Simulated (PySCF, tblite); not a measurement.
# C6H4FNO2: geometry, infrared bands, NMR shifts, spin-spin couplings and electronic excitations, part 2 of 2

tblite 0.8.0 and PySCF 2.14.0. Atoms count from 0. Earlier steps stand in the parts before.

## Step 7: Ultraviolet spectrum: CAM-B3LYP/def2-SVPD

The job: settings as JSON, then the geometry in Å.

```
{"job": {"kind": "uv", "xc": "CAM-B3LYP", "basis": "def2-SVPD", "ip": true}, "charge": 0, "multiplicity": 1}
O      2.838412     1.339481    -0.387083
N      2.382819     0.232778    -0.203052
O      3.034698    -0.780890    -0.086794
C      0.924924     0.110354    -0.109500
C      0.365604    -1.147010     0.101563
C     -1.015127    -1.261200     0.198634
C     -1.796498    -0.114388     0.082818
F     -3.113258    -0.224461     0.181836
C     -1.237819     1.143149    -0.132234
C      0.143133     1.255949    -0.230160
H      1.022369    -2.012768     0.186085
H     -1.499793    -2.224634     0.363821
H     -1.891109     2.012869    -0.217834
H      0.631725     2.216162    -0.395709
```

With the program's defaults for keys left out, this is: TDDFT CAM-B3LYP/def2-SVPD, vertical, gas phase, core orbitals frozen in the response.

The program printed:

```text
coarse grid: 13320 points
cycle   1  E = -535.0044664205  dE =  2.468e+00  |g| = 1.254e+00  |ddm| = 1.272e+01
cycle   2  E = -534.6712131271  dE =  3.333e-01  |g| = 1.947e+00  |ddm| = 4.654e+00
cycle   3  E = -535.2999896010  dE = -6.288e-01  |g| = 9.517e-02  |ddm| = 3.259e+00
cycle   4  E = -535.3007347876  dE = -7.452e-04  |g| = 7.893e-02  |ddm| = 4.540e-01
cycle   5  E = -535.3022461474  dE = -1.511e-03  |g| = 1.303e-02  |ddm| = 2.130e-01
cycle   6  E = -535.3022922285  dE = -4.608e-05  |g| = 4.472e-03  |ddm| = 5.914e-02
cycle   7  E = -535.3022983835  dE = -6.155e-06  |g| = 1.584e-03  |ddm| = 1.437e-02
final grid: 133752 points
cycle   8  E = -535.4041624013  dE = -3.465e-05  |g| = 5.206e-03  |ddm| = 2.254e-01
cycle   9  E = -535.4041566834  dE =  5.718e-06  |g| = 7.922e-03  |ddm| = 2.924e-02
cycle  10  E = -535.4041677195  dE = -1.104e-05  |g| = 1.245e-03  |ddm| = 1.378e-02
cycle  11  E = -535.4041680093  dE = -2.899e-07  |g| = 3.762e-04  |ddm| = 2.897e-03
cycle  12  E = -535.4041680373  dE = -2.797e-08  |g| = 1.505e-04  |ddm| = 7.983e-04
cycle  13  E = -535.4041680426  dE = -5.286e-09  |g| = 3.972e-05  |ddm| = 5.303e-04
cycle  14  E = -535.4041680431  dE = -4.952e-10  |g| = 1.904e-05  |ddm| = 1.259e-04
converged SCF energy = -535.4041680431

Static polarisability (au): isotropic 85.605, principal 47.624 94.478 114.713

Singlet excitations
state   eV       nm        f      main configurations
  1   4.1005    302.4   0.00000   H-2->L 0.91, H-2->L+2 0.08
  2   4.5922    270.0   0.00043   H-4->L 0.91
  3   5.0249    246.7   0.00631   H-1->L 0.74, H->L+1 0.22
  4   5.0563    245.2   0.23628   H->L 0.94
  5   6.1187    202.6   0.03281   H->L+1 0.54, H-1->L 0.22, H-3->L 0.15
  6   6.5753    188.6   0.20587   H-3->L 0.79, H->L+1 0.10
  7   6.6869    185.4   0.24102   H-1->L+1 0.76, H->L+2 0.19
  8   7.2215    171.7   0.00000   H-5->L 0.89
  9   7.4706    166.0   0.00005   H-2->L+1 0.97
 10   7.5668    163.9   0.29092   H->L+2 0.73, H-1->L+1 0.19

Triplet excitations (Tamm-Dancoff, eV): 3.4416 3.6051 3.6826 4.1068
Vertical ionisation energy (delta-SCF) = 10.1500 eV
Vertical electron affinity (delta-SCF) = 0.9110 eV
```

Wall time 4.8 min (1 thread of Arm Neoverse V1, shared host); peak memory 1.4 GiB.

The orbitals next to the gap, with their largest atomic shares:

```tsv
orbital	eV	atoms
HOMO−3	-10.84	O0 42 %, O2 42 %, N1 13 %
HOMO−2	-10.45	O2 44 %, O0 44 %, N1 5 %
HOMO−1	-9.75	C8 20 %, C5 20 %, C4 20 %
HOMO	-9.43	C3 22 %, C6 20 %, F7 11 %
LUMO	-1.65	N1 24 %, O2 19 %, O0 19 %
LUMO+1	-0.27	C9 19 %, C4 19 %, C8 18 %
LUMO+2	0.86	C6 16 %, N1 15 %, C3 13 %
```

With each of the 10 states as a Gaussian band of 0.4 eV half-width at 1/e, the curve within the window shown has maxima at 246 nm (ε 9,800), 187 nm (ε 18,000), 164 nm (ε 12,000) L/(mol cm). Beyond the last state computed it falls off for lack of states. The curve at chosen wavelengths:

nm, ε (L/mol/cm) and a bar:
```
      158       6714 ###########
      166      11544 ####################
      174       7611 #############
      182      14681 #########################
      189      17733 ##############################
      197      10316 #################
      205       3735 ######
      213       1386 ##
      221       1656 ###
      229       4281 #######
      236       7531 #############
      244       9755 #################
      252       8878 ###############
      260       6040 ##########
      268       3239 #####
      276       1431 ##
      283        616 #
      291        210 
      299         65 
      307         19 
      315          5 
      323          2 
      330          1 
      338          0 
      346          0 
      354          0
```

Ground-state properties from the same run:

```tsv
property	computed
dipole moment (D)	3.24
polarisability (Å³)	12.69
HOMO–LUMO gap (eV)	7.77
−ε(HOMO) (eV)	9.43
```

## Step 8: Shielding tensors: HF/pcSseg-1

Same as in step 7 but for these lines:

```diff
@@ -1,2 +1,2 @@
-{"job": {"kind": "uv", "xc": "CAM-B3LYP", "basis": "def2-SVPD", "ip": true}, "charge": 0, "multiplicity": 1}
+{"job": {"kind": "nmr", "xc": "HF", "basis": "pcSseg-1", "pop": false}, "charge": 0, "multiplicity": 1}
 O      2.838412     1.339481    -0.387083
```

With the program's defaults for keys left out, this is: GIAO HF/pcSseg-1 NMR shielding, non-relativistic, gas phase.

The program printed:

```text
final grid: 133752 points
cycle   1  E = -532.6000287146  dE =  3.289e+00  |g| = 1.249e+00  |ddm| = 3.882e+00
cycle   2  E = -532.7724606309  dE = -1.724e-01  |g| = 9.966e-01  |ddm| = 1.347e+00
cycle   3  E = -532.9351747968  dE = -1.627e-01  |g| = 1.051e-01  |ddm| = 6.510e-01
cycle   4  E = -532.9388731760  dE = -3.698e-03  |g| = 4.288e-02  |ddm| = 1.806e-01
cycle   5  E = -532.9394393909  dE = -5.662e-04  |g| = 1.303e-02  |ddm| = 5.521e-02
cycle   6  E = -532.9395036147  dE = -6.422e-05  |g| = 3.732e-03  |ddm| = 2.099e-02
cycle   7  E = -532.9395133619  dE = -9.747e-06  |g| = 1.297e-03  |ddm| = 9.560e-03
cycle   8  E = -532.9395143178  dE = -9.559e-07  |g| = 3.553e-04  |ddm| = 2.832e-03
cycle   9  E = -532.9395144117  dE = -9.385e-08  |g| = 1.314e-04  |ddm| = 8.454e-04
cycle  10  E = -532.9395144221  dE = -1.043e-08  |g| = 5.530e-05  |ddm| = 2.323e-04
cycle  11  E = -532.9395144247  dE = -2.609e-09  |g| = 2.278e-05  |ddm| = 1.263e-04
cycle  12  E = -532.9395144252  dE = -4.588e-10  |g| = 1.237e-05  |ddm| = 5.048e-05
converged SCF energy = -532.9395144252

GIAO shielding tensors (ppm)
atom      isotropic    diamagn.    paramagn.     s11        s22        s33       span
  0 O     -303.403     396.378    -699.781   -638.124   -495.337    223.252    861.376
  1 N     -203.383     311.156    -514.539   -408.667   -291.734     90.251    498.918
  2 O     -303.695     396.437    -700.132   -638.778   -495.560    223.253    862.032
  3 C       43.925     256.668    -212.743    -39.378     47.075    124.078    163.456
  4 C       51.900     252.925    -201.025    -49.883     18.769    186.814    236.697
  5 C       71.268     257.087    -185.820    -16.886     54.052    176.636    193.522
  6 C       15.835     252.778    -236.943   -102.215     43.100    106.620    208.834
  7 F      327.541     477.853    -150.312    249.411    324.339    408.873    159.463
  8 C       71.322     257.163    -185.841    -16.736     53.994    176.708    193.444
  9 C       51.903     252.954    -201.052    -49.867     18.738    186.837    236.704
 10 H       22.533      29.490      -6.957     18.062     23.429     26.109      8.047
 11 H       24.255      29.206      -4.951     19.814     25.777     27.175      7.361
 12 H       24.251      29.110      -4.858     19.816     25.778     27.161      7.345
 13 H       22.534      29.441      -6.907     18.058     23.429     26.114      8.056
```

It took 13 s on 1 thread of Arm Neoverse V1, shared host; peak memory 1.1 GiB.

Key values: δ C6 175.0, C3 146.9, C4 138.9, C5 119.6, H10 9.15, H11 7.43 ppm (means over like atoms).

## Step 9: Run by run: NMR shifts

Shifts (ppm) of some atoms, chosen among heavy atoms and hydrogens apart, means over like atoms, with basis size and wall time (the measured row can stand on another reference than the computed rows):

```tsv
run	C4	C5	H10	H11	O0	N1	F7	functions	time
PBE0/pcSseg-1	133.1	120.7	8.58	7.24	614.8	391.1	-97.4	190	24 s
HF/pcSseg-1	138.9	119.6	9.15	7.43	636.9	469.1	-81.2	190	13 s
measured	–	–	–	–	–	–	-102.7	–	–
```

Measured: G. Saielli, R. Bini, A. Bagno, Computational 19F NMR. 2. Organic compounds, RSC Adv. 2014, ESI (exp. from Berger-Braun-Kalinowski 1994 and Everett 1995).

## Step 10: Outcome

What follows sums up all 2 parts.

| quantity | value |
| --- | --- |
| strongest single infrared mode (GFN2-xTB) | 1337 cm⁻¹, 466 km/mol |
| zero-point energy (GFN2-xTB) | 57.6 kcal/mol |
| point group | C2v |
| rotational constants (main isotopes) | 3.99, 0.81, 0.67 GHz |
| ¹³C shifts against TMS (PBE0/pcSseg-1, means over atoms taken as alike) | 174.4, 147.8, 133.1, 120.7 ppm |
| ¹H shifts against TMS (PBE0/pcSseg-1, means over atoms taken as alike) | 8.58, 7.24 ppm |
| ¹⁷O shifts against H2O (PBE0/pcSseg-1, means over atoms taken as alike) | 614.8 ppm |
| ¹⁵N shifts against NH3 (PBE0/pcSseg-1) | 391.1 ppm |
| ¹⁹F shifts against CFCl3 (PBE0/pcSseg-1) | -97.4 ppm |
| measured, and computed on the same scale | C6 δ 166.5, 174.4; F7 δ -102.7, -97.4 ppm |
| largest coupling of the table (B3LYP/pcJ-1) | ¹J(C,F) C6–F7, -328.6 Hz |
| lowest singlet (CAM-B3LYP/def2-SVPD) | 4.10 eV (302 nm), f = 0.000 |
| brightest single state of those computed | state 10, 7.57 eV, f = 0.291 |
| lowest triplet | 3.44 eV |
| vertical ionisation energy (ΔSCF) | 10.15 eV |
| vertical electron affinity (ΔSCF) | 0.91 eV |
| range of the shift of N1 | 391.1 to 469.1 ppm |

In words: The optimisation took 19 steps and gained 0.991 eV; among the close pairs (by a distance rule), N1–O2 changed most, from 1.410 to 1.211 Å (GFN2-xTB). No mode is imaginary among the 36: a minimum at this level. The strongest single mode, at 1337 cm⁻¹, has its largest shares on N1, O0 and O2 (the list is cut at 3 atoms). GFN2-xTB is a fitted tight-binding method: band positions and strengths are rough. Its intensities can rank the bands wrongly. At PBE0/pcSseg-1: The largest span, 835 ppm, is at O0, O2, where the paramagnetic term is -678 ppm. The one measured ¹⁹F shift is missed by +5.3 ppm (computed less measured, unscaled). Vibration, temperature and solvent are missing from the calculation, and it holds one conformer, so part of the miss against the measured shifts is not the functional's. Of the pairs tabulated at B3LYP/pcJ-1, C6–F7 couples most strongly (-328.6 Hz; Fermi contact -309.8 Hz). Couplings across rotatable bonds belong to this one conformer; where others are populated, the observed values are averages. The lowest singlet, at 4.10 eV, is HOMO−2→LUMO 0.91, HOMO−2→LUMO+2 0.08 and is dark; of the 10 states computed, the strongest absorption comes from state 10 at 7.57 eV (the last computed, so partners may be missing). The lowest triplet lies 0.66 eV below the lowest singlet (triplets in Tamm-Dancoff, singlets in full TDDFT). The orbital energy would give 9.43 eV for ionisation, ΔSCF gives 10.15 eV. In ppm, N1 moves most: its shift spreads over 78.0 ppm, from 391.1 (PBE0/pcSseg-1) to 469.1 (HF/pcSseg-1).
